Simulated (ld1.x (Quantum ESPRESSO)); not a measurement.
**Pseudopotential generation for La: PAW, PBE**

Task: generate the file, and judge it by its errors in other configurations, its logarithmic derivatives, its ghosts and its cutoff.

Program: ld1.x (Quantum ESPRESSO) 7.5. Reference atom: PBE, scalar-relativistic, spherical and spin-unpolarised. All values are calculated.

1 further run of the same task is left out (set aside as unsound or not needed).

## (1) Settings

Typed settings, in words:

```
element                 : lanthanum (La, Z = 57)
type                    : PAW
frozen core             : [Kr] 4d10
valence charge          : 11
reference configuration : 4f0 5s2 5p6 5d1 6s1.5 6p0.5
partial waves           : 5s (bound): rcut 2.00, rcutus 2.82 bohr; 6s (bound): rcut 2.00, rcutus 2.82 bohr; 5p (bound): rcut 2.55, rcutus 3.15 bohr; 6p (bound): rcut 2.55, rcutus 3.15 bohr; 5d (bound): rcut 2.10, rcutus 2.95 bohr; 5d channel at 0.4 Ry: rcut 2.10, rcutus 2.95 bohr; 4f (bound, empty): rcut 1.90, rcutus 2.10 bohr; 4f channel at 0.9 Ry: rcut 1.90, rcutus 2.10 bohr
local potential         : all-electron potential smoothed inside 2.65 bohr (lloc = -1)
core correction         : Bessel-smoothed model core, default radius (core density twice the valence density)
augmentation charge     : BESSEL, radius 2.05 bohr
```

An earlier all-electron run gives the scale for the radii.

All-electron outer shells of the reference configuration (PBE, scalar-relativistic, ld1.x):

```tsv
shell	level (eV)	outermost node (bohr)	outermost maximum (bohr)
4p	-200.57	0.34	0.63
4d	-104.42	0.32	0.68
5s	-39.49	0.77	1.41
5p	-22.96	0.83	1.58
4f	-4.91	–	0.75
6s	-3.99	1.86	3.79
5d	-3.54	0.95	2.21
6p	-1.61	2.20	4.93
```

## (2) Generation

La.in reads:

```
 &input
   title='La', zed=57., rel=1, dft='PBE', iswitch=3,
   config='[Xe] 4f0 5d1 6s1.5 6p0.5',
   nld=4, rlderiv=3.40, eminld=-5.0, emaxld=5.0, deld=0.02
 /
 &inputp
   pseudotype=3, lpaw=.true., tm=.true., lloc=-1, rcloc=2.65,
   nlcc=.true., new_core_ps=.true.,
   which_augfun='BESSEL', rmatch_augfun=2.05,
   file_pseudopw='La.UPF', file_wfcaegen='ae.wfc', file_wfcncgen='nc.wfc', file_beta='beta', file_chi='chi', file_wfcusgen='us.wfc'
 /
8
5S  1  0   2.00   0.00  2.00  2.82  0.0
6S  2  0   1.50   0.00  2.00  2.82  0.0
5P  2  1   6.00   0.00  2.55  3.15  0.0
6P  3  1   0.50   0.00  2.55  3.15  0.0
5D  3  2   1.00   0.00  2.10  2.95  0.0
5D  3  2   0.00   0.40  2.10  2.95  0.0
4F  4  3   0.00   0.00  1.90  2.10  0.0
4F  4  3   0.00   0.90  1.90  2.10  0.0
 &test
   configts(1)='4f0 5s2 5p6 5d1 6s1.5 6p0.5'
 /
```

Launch:

```bash
ld1.x < La.in > La.out
```

What the program wrote to La.out (without the banner and most projector matrices):

```text
     Program LD1 v.7.5
     --------------------------- All-electron run ----------------------------

     La
     scalar relativistic calculation

     atomic number is 57.00
     dft =PBE   lsd =0 sic =0 latt =0  beta=0.20 tr2=1.0E-14
     Exchange-correlation= PBE
                           (   1   4   3   4   0   0   0)
     mesh =1253 r(mesh) = 100.17801 a.u. xmin = -7.00 dx = 0.01250
     1 Ry =  13.60569312 eV, c = 137.03599908

     n l     nl                  e(Ry)          e(Ha)          e(eV)
     1 0     1S 1( 2.00)     -2848.3046     -1424.1523    -38753.1579
     2 0     2S 1( 2.00)      -453.4556      -226.7278     -6169.5776
     2 1     2P 1( 6.00)      -406.4021      -203.2010     -5529.3817
     3 0     3S 1( 2.00)       -97.0221       -48.5111     -1320.0533
     3 1     3P 1( 6.00)       -81.9990       -40.9995     -1115.6528
     4 0     4S 1( 2.00)       -19.6264        -9.8132      -267.0301
     4 1     4P 1( 6.00)       -14.7416        -7.3708      -200.5692
     3 2     3D 1(10.00)       -60.4219       -30.2109      -822.0812
     5 0     5S 1( 2.00)        -2.9024        -1.4512       -39.4894
     5 1     5P 1( 6.00)        -1.6873        -0.8437       -22.9572
     4 2     4D 1(10.00)        -7.6746        -3.8373      -104.4187
     4 3     4F 1( 0.00)        -0.3607        -0.1803        -4.9070
     5 2     5D 1( 1.00)        -0.2600        -0.1300        -3.5375
     6 0     6S 1( 1.50)        -0.2935        -0.1468        -3.9936
     6 1     6P 1( 0.50)        -0.1187        -0.0594        -1.6154

     final scf error:  2.2E-15 reached in  24 iterations

     Etot =  -16986.491366 Ry,   -8493.245683 Ha, -231112.988767 eV

     Ekin =   17968.549790 Ry,    8984.274895 Ha,  244474.574312 eV
     Encl =  -41106.312186 Ry,  -20553.156093 Ha, -559279.869021 eV
     Eh   =    6557.415320 Ry,    3278.707660 Ha,   89218.180523 eV
     Exc  =    -406.144291 Ry,    -203.072145 Ha,   -5525.874580 eV

     normalization and overlap integrals

     s(1S/1S) =  1.000000  <r> =   0.0251  <r2> =    0.0009  r(max) =   0.0161
     s(2S/2S) =  1.000000  <r> =   0.1074  <r2> =    0.0136  r(max) =   0.0914
     s(2P/2P) =  1.000000  <r> =   0.0942  <r2> =    0.0108  r(max) =   0.0729
     s(3S/3S) =  1.000000  <r> =   0.2852  <r2> =    0.0929  r(max) =   0.2610
     s(3P/3P) =  1.000000  <r> =   0.2832  <r2> =    0.0930  r(max) =   0.2546
     s(4S/4S) =  1.000000  <r> =   0.6542  <r2> =    0.4826  r(max) =   0.6108
     s(4P/4P) =  1.000000  <r> =   0.6931  <r2> =    0.5459  r(max) =   0.6341
     s(3D/3D) =  1.000000  <r> =   0.2600  <r2> =    0.0797  r(max) =   0.2111
     s(5S/5S) =  1.000000  <r> =   1.5567  <r2> =    2.7206  r(max) =   1.4112
     s(5P/5P) =  1.000000  <r> =   1.8019  <r2> =    3.6770  r(max) =   1.5792
     s(4D/4D) =  1.000000  <r> =   0.7675  <r2> =    0.6831  r(max) =   0.6750
     s(4F/4F) =  1.000000  <r> =   1.1772  <r2> =    1.8582  r(max) =   0.7460
     s(5D/5D) =  1.000000  <r> =   2.9511  <r2> =   10.4696  r(max) =   2.2132
     s(6S/6S) =  1.000000  <r> =   4.3860  <r2> =   21.7484  r(max) =   3.7884
     s(6P/6P) =  1.000000  <r> =   5.8938  <r2> =   39.7127  r(max) =   4.9256

     ------------------------ End of All-electron run ------------------------

     --------------------- Generating PAW atomic setup --------------------

      Generating local potential from pseudized AE potential:
      Matching radius rcloc =   2.6500

      Local pseudo, rcloc= 2.670 Estimated cut-off energy=     3.51 Ry

      Computing core charge for nlcc:

       r > 1.14 : true rho core
      Core charge pseudized with two Bessel functions
      Integrated core pseudo-charge :  21.01
      Wfc-us  5S rcutus= 2.807  Estimated cut-off energy=     7.26 Ry
      Wfc-us  6S rcutus= 2.807  Estimated cut-off energy=    14.77 Ry
      Wfc-us  5P rcutus= 3.180  Estimated cut-off energy=     8.65 Ry
      Wfc-us  6P rcutus= 3.180  Estimated cut-off energy=    16.19 Ry
      Wfc-us  5D rcutus= 2.950  Estimated cut-off energy=    13.14 Ry
      Wfc-us  5D rcutus= 2.950  Estimated cut-off energy=    16.54 Ry
      Wfc-us  4F rcutus= 2.079  Estimated cut-off energy=    37.00 Ry
      Wfc-us  4F rcutus= 2.079  Estimated cut-off energy=    31.29 Ry

     Required augmentation: BESSEL   radius:    2.050000
     Suggested rho cutoff for augmentation:  36.67 Ry

     Estimated PAW energy = -457.788329 Ryd

     The PAW screened D coefficients
     2.10971     2.28076     0.00000     0.00000     0.00000     0.00000
     0.00000     0.00000
     2.28076     1.44904     0.00000     0.00000     0.00000     0.00000
     0.00000     0.00000
     0.00000     0.00000    -0.49089     0.60297     0.00000     0.00000
     0.00000     0.00000
     0.00000     0.00000     0.60297     0.35438     0.00000     0.00000
     0.00000     0.00000
     0.00000     0.00000     0.00000     0.00000     0.01342     0.02017
     0.00000     0.00000
     0.00000     0.00000     0.00000     0.00000     0.02017     0.02706
     0.00000     0.00000
     0.00000     0.00000     0.00000     0.00000     0.00000     0.00000
    -1.33692    -0.13796
     0.00000     0.00000     0.00000     0.00000     0.00000     0.00000
    -0.13796     0.21177

     The PAW descreened D coefficients (US)
     0.80416    -0.20004     0.00000     0.00000     0.00000     0.00000
     0.00000     0.00000
    -0.20004    -0.66517     0.00000     0.00000     0.00000     0.00000
     0.00000     0.00000
     0.00000     0.00000     1.73485    -0.69863     0.00000     0.00000
     0.00000     0.00000
     0.00000     0.00000    -0.69863    -1.30616     0.00000     0.00000
     0.00000     0.00000
     0.00000     0.00000     0.00000     0.00000     0.26918     0.25292
     0.00000     0.00000
     0.00000     0.00000     0.00000     0.00000     0.25292     0.23170
     0.00000     0.00000
     0.00000     0.00000     0.00000     0.00000     0.00000     0.00000
     3.21442     2.54030
     0.00000     0.00000     0.00000     0.00000     0.00000     0.00000
     2.54030     1.72263

     ------------------- End of pseudopotential generation -------------------

     [... the all-electron block is printed once more ...]


     Computing logarithmic derivative in   3.40661
     Computing logarithmic derivative in   3.40661
     Computing the partial wave expansion
     R is outside the sphere for l=    0 j= 0.00
     R is outside the sphere for l=    0 j= 0.00
     R is outside the sphere for l=    1 j= 0.00
     R is outside the sphere for l=    1 j= 0.00
     R is outside the sphere for l=    2 j= 0.00
     R is outside the sphere for l=    2 j= 0.00
     R is outside the sphere for l=    3 j= 0.00
     R is outside the sphere for l=    3 j= 0.00

     ---------------------- Testing the pseudopotential ----------------------

     La
     scalar relativistic calculation

     atomic number is 57.00   valence charge is 11.00
     dft = SLA  PW   PBX  PBC   lsd =0 sic =0 latt =0  beta=0.20 tr2=1.0E-14
     mesh =1253 r(mesh) = 100.17801 xmin = -7.00 dx = 0.01250

     n l     nl             e AE (Ry)        e PS (Ry)    De AE-PS (Ry)
     4 3     4F   1( 0.00)       -0.36066       -0.36063       -0.00003
     1 0     5S   1( 2.00)       -2.90242       -2.90239       -0.00002
     2 1     5P   1( 6.00)       -1.68732       -1.68730       -0.00002
     3 2     5D   1( 1.00)       -0.26000       -0.25999       -0.00001
     2 0     6S   1( 1.50)       -0.29353       -0.29352       -0.00000
     3 1     6P   1( 0.50)       -0.11873       -0.11873       -0.00000

     eps = 2.9E-15  iter =  8

     Etot =  -16986.491366 Ry,   -8493.245683 Ha, -231112.988767 eV
     Etotps =  -457.788328 Ry,    -228.894164 Ha,   -6228.527503 eV

     Ekin =     107.287802 Ry,      53.643901 Ha,    1459.724913 eV
     Encl =    -207.760561 Ry,    -103.880280 Ha,   -2826.726432 eV
     Ehrt =      48.828795 Ry,      24.414397 Ha,     664.349597 eV
     Ecxc =    -406.144364 Ry,    -203.072182 Ha,   -5525.875580 eV
     (Ecc =     -57.166455 Ry,     -28.583227 Ha,    -777.789241 eV)

     ---------------------- End of pseudopotential test ----------------------
```

It took 4.6 s on 1 thread, shared host. (Generation and the later configuration tests together.)

All-electron and pseudo partial waves u(r) = r·R(r), from the program's wave files:

```tsv
r (bohr)	4f AE	4f PS	6p AE	6p PS
0.158	0.1212	0.0005	0.0596	0.0223
0.315	0.4743	0.0069	0.0084	0.0851
0.473	0.7615	0.0317	-0.1079	0.1794
0.630	0.8965	0.0862	-0.0989	0.2893
0.788	0.9167	0.1743	-0.0139	0.3992
0.945	0.8745	0.2851	0.0804	0.4913
1.102	0.8055	0.3980	0.1516	0.5531
1.260	0.7282	0.4888	0.1909	0.5762
1.418	0.6516	0.5378	0.1995	0.5575
1.575	0.5794	0.5398	0.1836	0.5011
1.732	0.5127	0.5051	0.1501	0.4152
1.890	0.4519	0.4517	0.1048	0.3101
2.047	0.3978	0.3978	0.0532	0.1992
2.205	0.3496	0.3496	-0.0014	0.0915
2.362	0.3075	0.3075	-0.0556	-0.0041
2.520	0.2704	0.2704	-0.1085	-0.0849
2.678	0.2381	0.2381	-0.1583	-0.1503
2.835	0.2101	0.2101	-0.2042	-0.2026
2.992	0.1857	0.1857	-0.2461	-0.2461
3.150	0.1643	0.1643	-0.2842	-0.2842
3.308	0.1457	0.1457	-0.3183	-0.3183
3.465	0.1295	0.1295	-0.3481	-0.3481
3.622	0.1154	0.1154	-0.3740	-0.3740
3.780	0.1029	0.1029	-0.3965	-0.3965
3.938	0.0919	0.0919	-0.4153	-0.4153
4.095	0.0823	0.0823	-0.4307	-0.4307
```

## (3) Testing the new file in other configurations

La.test.in reads:

```
 &input
   title='La', zed=57., rel=1, dft='PBE', iswitch=2,
   config='[Xe] 4f0 5d1 6s1.5 6p0.5'
 /
 &test
   file_pseudo='La.UPF', nconf=8,
   configts(1)='4f0 5s2 5p6 5d1 6s1.5 6p0.5',
   configts(2)='4f0 5s2 5p6 5d1 6s2 6p0',
   configts(3)='4f0 5s2 5p6 5d1 6s1 6p0',
   configts(4)='4f0 5s2 5p6 5d1 6s0 6p0',
   configts(5)='4f1 5s2 5p6 5d0 6s1 6p0',
   configts(6)='4f1 5s2 5p6 5d1 6s0 6p0',
   configts(7)='4f0 5s2 5p6 5d0 6s2 6p1',
   configts(8)='4f0 5s2 5p6 5d1 6s1 6p1'
 /
```

Launch:

```bash
ld1.x < La.test.in > La.test.out
```

La.test.out, the pseudopotential blocks:

```text
     ---------------------- Testing the pseudopotential ----------------------

     La
     scalar relativistic calculation

     atomic number is 57.00   valence charge is 11.00
     dft =SLA  PW   PBX  PBC   lsd =0 sic =0 latt =0  beta=0.20 tr2=1.0E-14
     mesh =1253 r(mesh) = 100.17801 xmin = -7.00 dx = 0.01250

     n l     nl             e AE (Ry)        e PS (Ry)    De AE-PS (Ry)
     4 3     4F   1( 0.00)       -0.36066       -0.36063       -0.00003
     1 0     5S   1( 2.00)       -2.90242       -2.90239       -0.00002
     2 1     5P   1( 6.00)       -1.68732       -1.68730       -0.00002
     3 2     5D   1( 1.00)       -0.26000       -0.25999       -0.00001
     2 0     6S   1( 1.50)       -0.29353       -0.29352       -0.00000
     3 1     6P   1( 0.50)       -0.11873       -0.11873       -0.00000

     eps = 2.7E-15  iter =  8

     Etot =  -16986.491366 Ry,   -8493.245683 Ha, -231112.988767 eV
     Etotps =  -457.788328 Ry,    -228.894164 Ha,   -6228.527503 eV

     Ekin =     107.287802 Ry,      53.643901 Ha,    1459.724913 eV
     Encl =    -207.760561 Ry,    -103.880280 Ha,   -2826.726432 eV
     Ehrt =      48.828795 Ry,      24.414397 Ha,     664.349597 eV
     Ecxc =    -406.144364 Ry,    -203.072182 Ha,   -5525.875580 eV
     (Ecc =     -57.166455 Ry,     -28.583227 Ha,    -777.789241 eV)

     ---------------------- End of pseudopotential test ----------------------

     ---------------------- Testing the pseudopotential ----------------------

     La
     [...]
     n l     nl             e AE (Ry)        e PS (Ry)    De AE-PS (Ry)
     4 3     4F   1( 0.00)       -0.31936       -0.32014        0.00078
     1 0     5S   1( 2.00)       -2.86085       -2.86134        0.00050
     2 1     5P   1( 6.00)       -1.64638       -1.64671        0.00033
     3 2     5D   1( 1.00)       -0.22713       -0.22692       -0.00020
     2 0     6S   1( 2.00)       -0.27043       -0.27063        0.00020
     3 1     6P   1( 0.00)       -0.09935       -0.09891       -0.00044

     eps = 6.6E-15  iter = 17

     Etot =  -16986.577802 Ry,   -8493.288901 Ha, -231114.164785 eV
     Etotps =  -457.874927 Ry,    -228.937463 Ha,   -6229.705744 eV
     dEtot_ae =      -0.086436 Ry
     dEtot_ps =      -0.086599 Ry,   Delta E=       0.000163 Ry

     [...]
     ---------------------- End of pseudopotential test ----------------------

     ---------------------- Testing the pseudopotential ----------------------

     La
     [...]
     n l     nl             e AE (Ry)        e PS (Ry)    De AE-PS (Ry)
     4 3     4F   1( 0.00)       -0.74720       -0.74618       -0.00102
     1 0     5S   1( 2.00)       -3.28849       -3.28787       -0.00062
     2 1     5P   1( 6.00)       -2.07272       -2.07228       -0.00044
     3 2     5D   1( 1.00)       -0.62537       -0.62519       -0.00018
     2 0     6S   1( 1.00)       -0.61322       -0.61320       -0.00002
     3 1     6P   1( 0.00)       -0.39689       -0.39695        0.00006

     eps = 3.1E-15  iter = 13

     Etot =  -16986.139335 Ry,   -8493.069668 Ha, -231108.199142 eV
     Etotps =  -457.436236 Ry,    -228.718118 Ha,   -6223.737054 eV
     dEtot_ae =       0.352031 Ry
     dEtot_ps =       0.352091 Ry,   Delta E=      -0.000061 Ry

     [...]
     ---------------------- End of pseudopotential test ----------------------

     ---------------------- Testing the pseudopotential ----------------------

     La
     [...]
     n l     nl             e AE (Ry)        e PS (Ry)    De AE-PS (Ry)
     4 3     4F   1( 0.00)       -1.24715       -1.24174       -0.00541  !
     1 0     5S   1( 2.00)       -3.78679       -3.78322       -0.00357
     2 1     5P   1( 6.00)       -2.56638       -2.56349       -0.00290
     3 2     5D   1( 1.00)       -1.08028       -1.07939       -0.00090
     2 0     6S   1( 0.00)       -0.99383       -0.99322       -0.00062
     3 1     6P   1( 0.00)       -0.73101       -0.73211        0.00109

     eps = 2.6E-15  iter = 13

     Etot =  -16985.339045 Ry,   -8492.669523 Ha, -231097.310637 eV
     Etotps =  -456.636232 Ry,    -228.318116 Ha,   -6212.852438 eV
     dEtot_ae =       1.152321 Ry
     dEtot_ps =       1.152096 Ry,   Delta E=       0.000225 Ry

     [...]
     ---------------------- End of pseudopotential test ----------------------
```

4 tests gave no usable energy difference (4f1 5s2 5p6 5d0 6s1 6p0; 4f1 5s2 5p6 5d1 6s0 6p0; 4f0 5s2 5p6 5d0 6s2 6p1; 4f0 5s2 5p6 5d1 6s1 6p1); the test run stopped with "negative norm?".

Energies count from the reference configuration 4f0 5s2 5p6 5d1 6s1.5 6p0.5; the error is all-electron less pseudo.

| valence configuration | charge | ΔE all-electron (eV) | error AE − PS (meV) |
| --- | --- | --- | --- |
| 4f0 5s2 5p6 5d1 6s2 6p0 | 0 | -1.176 | +2.2 |
| 4f0 5s2 5p6 5d1 6s1 6p0 | +1 | 4.790 | -0.8 |
| 4f0 5s2 5p6 5d1 6s0 6p0 | +2 | 15.678 | +3.1 |

## (4) Does it scatter like the atom?

Taken from the files of the generation run. The phase is arctan(r·u′/u) with u = r·R, unwrapped, with energies in Ry. A pole is an energy at which the radial function vanishes at the test radius. The pseudo phase is shifted by a multiple of π to meet the all-electron one at the reference energy. Levels narrower than the energy grid can be missing from the poles. Left out: p, where the overlap operator is not positive , so their phases aren't trusted. The last column is the largest difference on the grid between −1 and +1 Ry.

| channel | radius (bohr) | reference (Ry) | poles AE | poles PS | window around the reference with phases within 0.05 rad (Ry) | largest difference near zero (rad) |
| --- | --- | --- | --- | --- | --- | --- |
| s | 3.41 | -0.29 | -2.87, 1.68 | -2.87, 1.70 | below 3.8 | 0.001 |
| d | 3.41 | -0.26 | 0.25, 4.44 | 0.25, 3.21 | below 1.7 | 0.001 |
| f | 3.41 | -0.36 | -0.33, 2.46 | -0.33, 2.48 | below 3.8 | 0.000 |

Phases (rad) along the scan:

```tsv
E (Ry)	d AE	d PS	f AE	f PS
-5.00	1.436	1.436	1.444	1.444
-4.48	1.428	1.428	1.437	1.437
-3.96	1.418	1.418	1.430	1.430
-3.44	1.406	1.405	1.420	1.420
-2.92	1.390	1.389	1.409	1.409
-2.40	1.367	1.367	1.394	1.394
-1.88	1.334	1.333	1.375	1.375
-1.36	1.273	1.272	1.346	1.346
-0.84	1.106	1.106	1.293	1.293
-0.32	-0.510	-0.510	-1.611	-1.610
0.20	-1.549	-1.549	-1.956	-1.955
0.72	-1.721	-1.721	-2.342	-2.342
1.24	-1.882	-1.886	-3.903	-3.902
1.76	-2.315	-2.395	-4.512	-4.511
2.28	-3.892	-4.150	-4.677	-4.674
2.80	-4.438	-4.576	-4.771	-4.766
3.32	-4.586	-4.746	-4.868	-4.852
3.84	-4.658	-5.022	-5.052	-4.989
4.36	-4.706	-7.145	-6.051	-5.443
4.88	-4.746	-7.640	-7.467	-7.124
```

## (5) Plane-wave convergence, by spherical Bessel functions

This step uses the generator's waves and projectors in a separate script. Basis: spherical Bessel functions vanishing at 20 bohr, q² up to the cutoff; potential fixed at the reference.

No cutoffs are read. The overlap operator is not positive in p (lowest eigenvalue -0.354), so the test is not defined there. The ghost test is not conclusive.

## (6) Results

| quantity | value |
| --- | --- |
| cutoffs | not determined |
| bound ghosts | not determined |
| largest test error (AE − PS) | +3.1 meV, for 4f0 5s2 5p6 5d1 6s0 6p0 (4 tests unsolved) |
| largest phase difference near zero energy, channels read | 0.001 rad |
| lowest eigenvalue of the overlap (Bessel basis) | -0.354 (p) |

What this shows: The overlap operator is not positive definite in p, so a plane-wave run would break down once the basis is large enough. By total energies transferability is very good where solved: the largest error is 3.1 meV on 15.7 eV, for 4f0 5s2 5p6 5d1 6s0 6p0. The test run broke off, so later configurations gave nothing; the verdict rests on few tests. No cutoffs are read. Ghosts could not be judged. Near zero energy the phases of the channels with partial waves that could be evaluated agree within 0.001 rad. All of this concerns the isolated atom, not yet a solid.
